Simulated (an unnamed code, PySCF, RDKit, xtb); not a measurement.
# C4H9BN2O: which of the isomers drawn lies lowest?

A sample of isomers of C4H9BN2O is drawn. Aim: find which of them has the lowest free energy at 298.15 K, then its properties. The sample is small against all isomers, and the most stable one of this formula need not be in it.

Plan: many cheap relaxations first (GFN2-xTB), then density-functional screening, relaxation at r2SCAN-D4/def2-SVP, vibrations (at GFN2-xTB) and a final energy. The numbers are computed, not measured.

### 1 Candidates

Isomers were taken from a list of plausible structures; this is a sample, not all of them. That gives 9 candidates.

| label | SMILES | spin |
| --- | --- | --- |
| c040 | C=C(C)B(N)NC=O | singlet |
| c146 | C#[N+][B@H-](C)NC(C)=O | singlet |
| c222 | O=CNBNC1CC1 | singlet |
| c480 | C=C(C=O)CNBN | singlet |
| c508 | C=CCN(BN)C=O | singlet |
| c639 | C#CCCOB(N)N | singlet |
| c797 | CC(=O)N1BNCC1 | singlet |
| c905 | C=CN1CCNB1O | singlet |
| c999 | C[C@@H]1CN(C=O)BN1 | singlet |

Candidates are built by distance geometry, with a force field where one applies, in up to four conformers (letters a to d).

### 2 Cheap relaxation of all starts

All 32 starts are relaxed the same way. One of them, c222c (taken from a list of plausible isomers, embedded by distance geometry and UFF), in full:

start.xyz

```xyz
17
c222c
C     -0.215677    -2.484053     1.971813
C      0.550367     1.174954    -0.697517
C      1.669810     2.122394    -1.088586
C      1.933537     0.637483    -1.049230
B     -0.440255    -0.007478     1.144544
N      0.390832    -1.225254     1.667675
N      0.341635     1.247829     0.740876
O     -1.495936    -2.638539     1.792638
H      0.351546    -3.254796     2.307934
H      1.375000    -1.106049     1.846109
H     -1.540185    -0.154877     0.900701
H     -0.359495     2.026064     0.927845
H     -0.251656     1.077798    -1.374074
H      1.559127     2.522152    -2.131836
H      2.162411     2.719963    -0.298731
H      2.572994     0.336989    -0.162114
H      1.992002     0.123122    -2.031821
```

Command:

```console
$ xtb start.xyz --gfn 2 --opt
```

The log of the run, shortened:

```text
* xtb version 6.7.1
[...]
          :  # basis functions                  41          :
[...]
          :  # electrons                        44          :
[...]
          :  Hamiltonian                  GFN2-xTB          :
[...]
          :  net charge                          0          :
          :  unpaired electrons                  0          :
[...]
   *** convergence criteria satisfied after 12 iterations ***
[...]
   *** GEOMETRY OPTIMIZATION CONVERGED AFTER 37 ITERATIONS ***
[...]
   *** convergence criteria satisfied after 3 iterations ***
[...]
         ::                     SUMMARY                     ::
         :::::::::::::::::::::::::::::::::::::::::::::::::::::
         :: total energy             -24.330898939524 Eh    ::
         :: gradient norm              0.000746266982 Eh/a0 ::
         :: HOMO-LUMO gap              4.493981091304 eV    ::
         ::.................................................::
         :: SCC energy               -24.644875966881 Eh    ::
         :: -> isotropic ES            0.062097143605 Eh    ::
         :: -> anisotropic ES          0.007988424658 Eh    ::
         :: -> anisotropic XC          0.009324650736 Eh    ::
         :: -> dispersion             -0.010363553800 Eh    ::
         :: repulsion energy           0.313977027357 Eh    ::
         :: add. restraining           0.000000000000 Eh    ::
         :: total charge              -0.000000000000 e     ::
         :::::::::::::::::::::::::::::::::::::::::::::::::::::
[...]
        22        2.0000           -0.3920673             -10.6687 (HOMO)
        23                         -0.2269165              -6.1747 (LUMO)
[...]
          | TOTAL ENERGY              -24.330898939524 Eh   |
          | GRADIENT NORM               0.000746266982 Eh/α |
          | HOMO-LUMO GAP               4.493981091304 eV   |
           -------------------------------------------------
[...]
```

### 3 What the search left

32 of the 32 relaxations converged; 5 ended on a minimum already found. 27 distinct structures remain, the lowest 22 here:

| label | start | SMILES after | spin | energy (kcal/mol) |
| --- | --- | --- | --- | --- |
| c797b | drawn | CC(=O)N1BNCC1 | singlet | 0.0 |
| c999a | drawn | C[C@@H]1CN(C=O)BN1 | singlet | 2.1 |
| c797a | drawn | CC(=O)N1BNCC1 | singlet | 2.8 |
| c999b | drawn | C[C@@H]1CN(C=O)BN1 | singlet | 4.8 |
| c905a | drawn | C=CN1CCNB1O | singlet | 5.4 |
| c905c | drawn | C=CN1CCNB1O | singlet | 6.8 |
| c905d | drawn | C=CN1CCNB1O | singlet | 7.5 |
| c222c | drawn | O=CNBNC1CC1 | singlet | 31.4 |
| c222b | drawn | O=CNBNC1CC1 | singlet | 32.0 |
| c222d | drawn | O=CNBNC1CC1 | singlet | 32.0 |
| c508d | drawn | C=CCN(BN)C=O | singlet | 33.7 |
| c508b | drawn | C=CCN(BN)C=O | singlet | 35.2 |
| c508c | drawn | C=CCN(BN)C=O | singlet | 35.4 |
| c508a | drawn | C=CCN(BN)C=O | singlet | 36.7 |
| c040c | drawn | C=C(C)B(N)NC=O | singlet | 37.8 |
| c040b | drawn | C=C(C)B(N)NC=O | singlet | 37.9 |
| c639d | drawn | C#CCCOB(N)N | singlet | 48.8 |
| c639c | drawn | C#CCCOB(N)N | singlet | 48.8 |
| c639a | drawn | C#CCCOB(N)N | singlet | 49.4 |
| c639b | drawn | C#CCCOB(N)N | singlet | 50.2 |
| c480b | drawn | C=C(C=O)CNBN | singlet | 53.8 |
| c480d | drawn | C=C(C=O)CNBN | singlet | 54.6 |

### 4 Single points on the low minima

A choice of the minima (the low ones first, few conformers of a pattern, up to a cap) and the lowest that fell apart get a single point at r2SCAN-D4/def2-SVP on the tight-binding geometry, and one at HF/STO-3G for comparison. The lowest singlets are also tried as triplets at the same geometry (label ending in t). The first, c797b:

input.yaml

```yaml
basis:
  gaussian: {orbitals: def2-SVP}
crystal:
  periodic: [false, false, false]
  atoms:
    - {symbol: C, position_ang: [-2.428774, 0.451344, 1.342406]}
    - {symbol: C, position_ang: [-1.339503, 0.104157, 0.352493]}
    - {symbol: C, position_ang: [1.634641, 1.957280, -0.720224]}
    - {symbol: C, position_ang: [0.715526, 0.727980, -0.736392]}
    - {symbol: B, position_ang: [-0.127433, 2.314299, 0.822736]}
    - {symbol: N, position_ang: [-0.354178, 1.033019, 0.212303]}
    - {symbol: "N", position_ang: [1.035972, 2.827731, 0.272672]}
    - {symbol: O, position_ang: [-1.335378, -0.932791, -0.282578]}
    - {symbol: H, position_ang: [-2.003315, 0.583231, 2.333490]}
    - {symbol: H, position_ang: [-2.919543, 1.375432, 1.049723]}
    - {symbol: H, position_ang: [-3.154633, -0.356788, 1.362155]}
    - {symbol: H, position_ang: [-0.784522, 2.833349, 1.627718]}
    - {symbol: H, position_ang: [1.498990, 3.701785, 0.452738]}
    - {symbol: H, position_ang: [1.667186, 2.449216, -1.699962]}
    - {symbol: H, position_ang: [2.660560, 1.690974, -0.440795]}
    - {symbol: H, position_ang: [1.233355, -0.182124, -0.419653]}
    - {symbol: H, position_ang: [0.286137, 0.536408, -1.723514]}
magnetization: {spin_polarized: false, initial_magnetization: 0}
hamiltonian: {xc: r2scan, dispersion: d4}
scf: {lower_state_search: "off"}
```

Command:

```console
$ dft run input.yaml --threads 4 --pin off --max-ram 7830MiB --events-out events.jsonl --progress --plain --runs-dir runs
```

The log of the run, shortened:

```text
Warning: RAYON_NUM_THREADS=4 ignored (pool sized by the plan → 4); use --threads N
Functional definition: r2SCAN
  name "r2SCAN"
[...]
1795 factors; their error is unknown
[...]
mean field -9987.33229448 eV, -367.0276921651 hartree, gradient 5.9e-6 eV, S^2 0.000000; 0 other end points of the search recorded, 0 dependent functions left out
reference -9987.33230616 eV, -367.0276925944 hartree; 30, 30 occupied and 127, 127 virtual orbitals, 1795 factors
Total energy: -9987.44059359 eV, -367.0316720839 hartree
Checks for a lower state left out: stability, starts, cluster_reference, orbital_swaps, neighbouring_geometries, increment
```

Run time: 2.3 s. Hardware: 4 threads of Arm Neoverse V1, shared host; peak memory 0.21 GiB.

Relative energies in kcal/mol, each column from its lowest structure that stays in one piece:

| label | SMILES | spin | GFN2-xTB | HF/STO-3G | r2SCAN-D4/def2-SVP |
| --- | --- | --- | --- | --- | --- |
| c905a | C=CN1CCNB1O | singlet | 5.4 | 0.0 | 0.0 |
| c905c | C=CN1CCNB1O | singlet | 6.8 | 2.6 | 3.0 |
| c797b | CC(=O)N1BNCC1 | singlet | 0.0 | 4.0 | 8.4 |
| c999a | C[C@@H]1CN(C=O)BN1 | singlet | 2.1 | 7.5 | 10.8 |
| c797a | CC(=O)N1BNCC1 | singlet | 2.8 | 6.6 | 13.0 |
| c999b | C[C@@H]1CN(C=O)BN1 | singlet | 4.8 | 9.7 | 15.4 |
| c905at | C=CN1CCNB1O | triplet | – | – | 93.4 |
| c797bt | CC(=O)N1BNCC1 | triplet | – | – | 115.0 |

Measured from c905a, GFN2-xTB misplaces c999b by 16 kcal/mol against r2SCAN-D4/def2-SVP, so minima dropped on its energies alone could hide the lowest isomer.

### 5 Third filter: density-functional geometries

3 candidates are relaxed at r2SCAN-D4/def2-SVP (chosen among the lowest in one piece, one conformer a pattern). The first, c905a:

input.yaml

```yaml
crystal:
  periodic: [false, false, false]
  atoms:
    - symbol: C
      position_ang: [-1.597838, 1.352701, 2.583713]
    - symbol: C
      position_ang: [-1.088180, 0.564708, 1.641386]
    - symbol: C
      position_ang: [-0.166384, 2.368955, 0.251394]
    - symbol: C
      position_ang: [0.593361, 2.403622, -1.089317]
    - symbol: B
      position_ang: [0.173058, 0.143487, -0.500102]
    - symbol: N
      position_ang: [-0.404700, 0.962445, 0.520001]
    - symbol: N
      position_ang: [0.772158, 1.010380, -1.440302]
    - symbol: O
      position_ang: [0.122424, -1.213213, -0.501109]
    - symbol: H
      position_ang: [-1.520102, 2.424811, 2.557988]
    - symbol: H
      position_ang: [-2.119915, 0.930268, 3.421836]
    - symbol: H
      position_ang: [-1.186395, -0.510122, 1.700306]
    - symbol: H
      position_ang: [0.427478, 2.812305, 1.059374]
    - symbol: H
      position_ang: [-1.116556, 2.910984, 0.188848]
    - symbol: H
      position_ang: [1.560354, 2.911443, -0.986724]
    - symbol: H
      position_ang: [0.014600, 2.930556, -1.859064]
    - symbol: H
      position_ang: [1.264169, 0.812486, -2.292478]
    - symbol: H
      position_ang: [0.559899, -1.626311, -1.242494]
basis:
  gaussian:
    orbitals: def2-SVP
hamiltonian:
  xc: r2scan
  dispersion: d4
scf:
  lower_state_search: "off"
relax:
  f_tol: 0.006
```

Command:

```console
$ dft run input.yaml --threads 4 --pin off --max-ram 7830MiB --events-out events.jsonl --progress --plain --runs-dir runs
```

The log of the run:

```text
Warning: RAYON_NUM_THREADS=4 ignored (pool sized by the plan → 4); use --threads N
The last accepted step is kept in runs//last_step.txt (removed where the run ends without a failure and the disk answers)
Functional definition: r2SCAN
  name "r2SCAN"
  parameter k0 = 0.174
  parameter k1 = 0.065
  parameter a1 = 4.9479
  exchange = r2scan_x(k0 = k0, k1 = k1, a1 = a1)
  correlation = r2scan_c
these checks for a lower state are left out or cut short: stability, starts, cluster_reference, orbital_swaps, neighbouring_geometries, increment
1795 factors; their error is unknown
mean field evaluation 1: about -9973.5876 eV, gradient 8.0e1 eV
mean field evaluation 2: about -9963.6173 eV, gradient 1.1e2 eV
mean field evaluation 4: about -9987.7040 eV, gradient 5.7e0 eV
mean field evaluation 8: about -9987.7894 eV, gradient 1.6e-1 eV
mean field evaluation 16: about -9987.6948 eV, gradient 9.3e-4 eV
mean field -9987.69479544 eV, -367.0410138296 hartree, gradient 3.3e-6 eV, S^2 0.000000; 0 other end points of the search recorded, 0 dependent functions left out
the calculation of the forces begins
reference -9987.69480740 eV, -367.0410142694 hartree; 30, 30 occupied and 127, 127 virtual orbitals, 1795 factors
relax step   1: F+E_penalty+E_count = -9987.80476585 eV  Δ(F+E_penalty+E_count) = +0.000e0 eV  max|allowed force component| = 7.069e-1 eV/Å  Δτ_max = 0.0000 Å  (20 SCF iters, accepted)
these checks for a lower state are left out or cut short: stability, starts, cluster_reference, orbital_swaps, neighbouring_geometries, increment
1795 factors; their error is unknown
mean field evaluation 32: about -9987.7476 eV, gradient 2.3e-6 eV
mean field -9987.74761771 eV, -367.0429550125 hartree, gradient 2.3e-6 eV, S^2 0.000000; 0 other end points of the search recorded, 0 dependent functions left out
the calculation of the forces begins
reference -9987.74762973 eV, -367.0429554542 hartree; 30, 30 occupied and 127, 127 virtual orbitals, 1795 factors
relax step   2: F+E_penalty+E_count = -9987.85728151 eV  Δ(F+E_penalty+E_count) = -5.252e-2 eV  max|allowed force component| = 2.034e-1 eV/Å  Δτ_max = 0.0256 Å  (23 SCF iters, accepted)
these checks for a lower state are left out or cut short: stability, starts, cluster_reference, orbital_swaps, neighbouring_geometries, increment
1795 factors; their error is unknown
mean field -9987.75342939 eV, -367.0431685876 hartree, gradient 2.4e-6 eV, S^2 0.000000; 0 other end points of the search recorded, 0 dependent functions left out
the calculation of the forces begins
reference -9987.75344143 eV, -367.0431690301 hartree; 30, 30 occupied and 127, 127 virtual orbitals, 1795 factors
relax step   3: F+E_penalty+E_count = -9987.86300241 eV  Δ(F+E_penalty+E_count) = -5.721e-3 eV  max|allowed force component| = 7.605e-2 eV/Å  Δτ_max = 0.0111 Å  (23 SCF iters, accepted)
[... from here on, the SCF cycles and remarks between the steps are left out ...]
relax step   4: F+E_penalty+E_count = -9987.86393791 eV  Δ(F+E_penalty+E_count) = -9.355e-4 eV  max|allowed force component| = 7.998e-2 eV/Å  Δτ_max = 0.0337 Å  (21 SCF iters, accepted)
relax step   5: F+E_penalty+E_count = -9987.85360679 eV  Δ(F+E_penalty+E_count) = +1.033e-2 eV  max|allowed force component| = 3.768e-1 eV/Å  Δτ_max = 0.1953 Å  (27 SCF iters, rejected (line search))
relax step   6: F+E_penalty+E_count = -9987.86671663 eV  Δ(F+E_penalty+E_count) = -2.779e-3 eV  max|allowed force component| = 6.882e-2 eV/Å  Δτ_max = 0.0664 Å  (20 SCF iters, accepted)
relax step   7: F+E_penalty+E_count = -9987.86820410 eV  Δ(F+E_penalty+E_count) = -1.487e-3 eV  max|allowed force component| = 1.410e-1 eV/Å  Δτ_max = 0.1000 Å  (20 SCF iters, accepted)
relax step   8: F+E_penalty+E_count = -9987.86077267 eV  Δ(F+E_penalty+E_count) = +7.431e-3 eV  max|allowed force component| = 1.771e-1 eV/Å  Δτ_max = 0.0682 Å  (21 SCF iters, rejected (line search))
relax step   9: F+E_penalty+E_count = -9987.87310575 eV  Δ(F+E_penalty+E_count) = -4.902e-3 eV  max|allowed force component| = 3.493e-2 eV/Å  Δτ_max = 0.0341 Å  (22 SCF iters, accepted)
relax step  10: F+E_penalty+E_count = -9987.87116210 eV  Δ(F+E_penalty+E_count) = +1.944e-3 eV  max|allowed force component| = 1.373e-1 eV/Å  Δτ_max = 0.0379 Å  (21 SCF iters, rejected (line search))
relax step  11: F+E_penalty+E_count = -9987.87379613 eV  Δ(F+E_penalty+E_count) = -6.904e-4 eV  max|allowed force component| = 1.916e-2 eV/Å  Δτ_max = 0.0183 Å  (22 SCF iters, accepted)
relax step  12: F+E_penalty+E_count = -9987.87401427 eV  Δ(F+E_penalty+E_count) = -2.181e-4 eV  max|allowed force component| = 1.801e-2 eV/Å  Δτ_max = 0.0224 Å  (22 SCF iters, accepted)
relax step  13: F+E_penalty+E_count = -9987.87406709 eV  Δ(F+E_penalty+E_count) = -5.282e-5 eV  max|allowed force component| = 1.282e-2 eV/Å  Δτ_max = 0.0050 Å  (23 SCF iters, accepted)
relax step  14: F+E_penalty+E_count = -9987.87408982 eV  Δ(F+E_penalty+E_count) = -2.273e-5 eV  max|allowed force component| = 6.489e-3 eV/Å  Δτ_max = 0.0017 Å  (24 SCF iters, accepted)
relax step  15: F+E_penalty+E_count = -9987.87409429 eV  Δ(F+E_penalty+E_count) = -4.469e-6 eV  max|allowed force component| = 6.394e-3 eV/Å  Δτ_max = 0.0029 Å  (24 SCF iters, accepted)
these checks for a lower state are left out or cut short: stability, starts, cluster_reference, orbital_swaps, neighbouring_geometries, increment
1795 factors; their error is unknown
mean field evaluation 128: about -9987.7644 eV, gradient 2.5e-4 eV
mean field -9987.76438431 eV, -367.0435711736 hartree, gradient 2.3e-6 eV, S^2 0.000000; 0 other end points of the search recorded, 0 dependent functions left out
the calculation of the forces begins
reference -9987.76439628 eV, -367.0435716135 hartree; 30, 30 occupied and 127, 127 virtual orbitals, 1795 factors
relax step  16: F+E_penalty+E_count = -9987.87410169 eV  Δ(F+E_penalty+E_count) = -7.399e-6 eV  max|allowed force component| = 3.625e-3 eV/Å  Δτ_max = 0.0013 Å  (24 SCF iters, accepted)
Total energy: -9987.87411366 eV, -367.0476036528 hartree
Atom 0 at    -1.624305     1.352047     2.584990 Å, force    -0.000624    -0.003031    -0.000348 eV/Å
Atom 1 at    -1.166350     0.564830     1.589855 Å, force     0.002250     0.003491    -0.000639 eV/Å
Atom 2 at    -0.099221     2.368519     0.278170 Å, force    -0.001284    -0.000581     0.000514 eV/Å
Atom 3 at     0.548517     2.403971    -1.121739 Å, force     0.001960    -0.003625    -0.001880 eV/Å
Atom 4 at     0.202856     0.153266    -0.500889 Å, force     0.000388     0.000355     0.000820 eV/Å
Atom 5 at    -0.476474     0.976215     0.471989 Å, force     0.000840    -0.003277    -0.001106 eV/Å
Atom 6 at     0.926089     1.018318    -1.372803 Å, force    -0.002055     0.001053    -0.000080 eV/Å
Atom 7 at     0.119201    -1.210851    -0.484853 Å, force    -0.000153     0.000598     0.000363 eV/Å
Atom 8 at    -1.474174     2.434691     2.595865 Å, force    -0.000334     0.002362     0.000472 eV/Å
Atom 9 at    -2.169843     0.907375     3.418600 Å, force    -0.000292    -0.000039     0.000704 eV/Å
Atom 10 at    -1.328242    -0.519236     1.615396 Å, force    -0.001583    -0.000834     0.000435 eV/Å
Atom 11 at     0.612446     2.685664     1.067240 Å, force     0.001276     0.000476     0.000872 eV/Å
Atom 12 at    -0.974530     3.038476     0.344582 Å, force    -0.001279     0.001223     0.000383 eV/Å
Atom 13 at     1.414221     3.088701    -1.142958 Å, force     0.000640     0.000804    -0.000405 eV/Å
Atom 14 at    -0.178078     2.772241    -1.873612 Å, force    -0.000663     0.000714     0.000120 eV/Å
Atom 15 at     1.330544     0.790091    -2.271183 Å, force     0.000401     0.000505     0.000681 eV/Å
Atom 16 at     0.624772    -1.634812    -1.185393 Å, force     0.000512    -0.000191    -0.000907 eV/Å
Dipole moment:     0.369224     0.068895    -0.649509 e Å
Checks for a lower state left out: stability, starts, cluster_reference, orbital_swaps, neighbouring_geometries, increment
```

It took 45 s on 4 threads of Arm Neoverse V1, shared host; peak memory 0.23 GiB.

Energy change by step (eV): 0.0000, -0.0525, -0.0582, -0.0592, -0.0488, -0.0620, -0.0634, -0.0560, -0.0683, -0.0664, -0.0690, -0.0692, -0.0693, -0.0693, -0.0693, -0.0693.

After the run. Some bond lengths: C1–C2 1.349 Å, C3–C4 1.543 Å, C2–N6 1.377 Å, C3–N6 1.455 Å, B5–N6 1.444 Å, C4–N7 1.458 Å, B5–N7 1.425 Å, B5–O8 1.367 Å, C1–H9 1.093 Å, C1–H10 1.091 Å, C2–H11 1.096 Å, C3–H12 1.109 Å, C3–H13 1.104 Å, C4–H14 1.104 Å, C4–H15 1.109 Å, N7–H16 1.011 Å. Some angles: C1–C2–N6 126.5°, C3–C4–N7 104.1°, C4–C3–N6 104.6°, C2–N6–C3 121.6°, C2–N6–B5 127.8°, C3–N6–B5 109.5°, N6–B5–N7 107.8°, N6–B5–O8 122.1°, N7–B5–O8 130.1°, C4–N7–B5 109.9°.

(Part 1 of 3 ends here.)
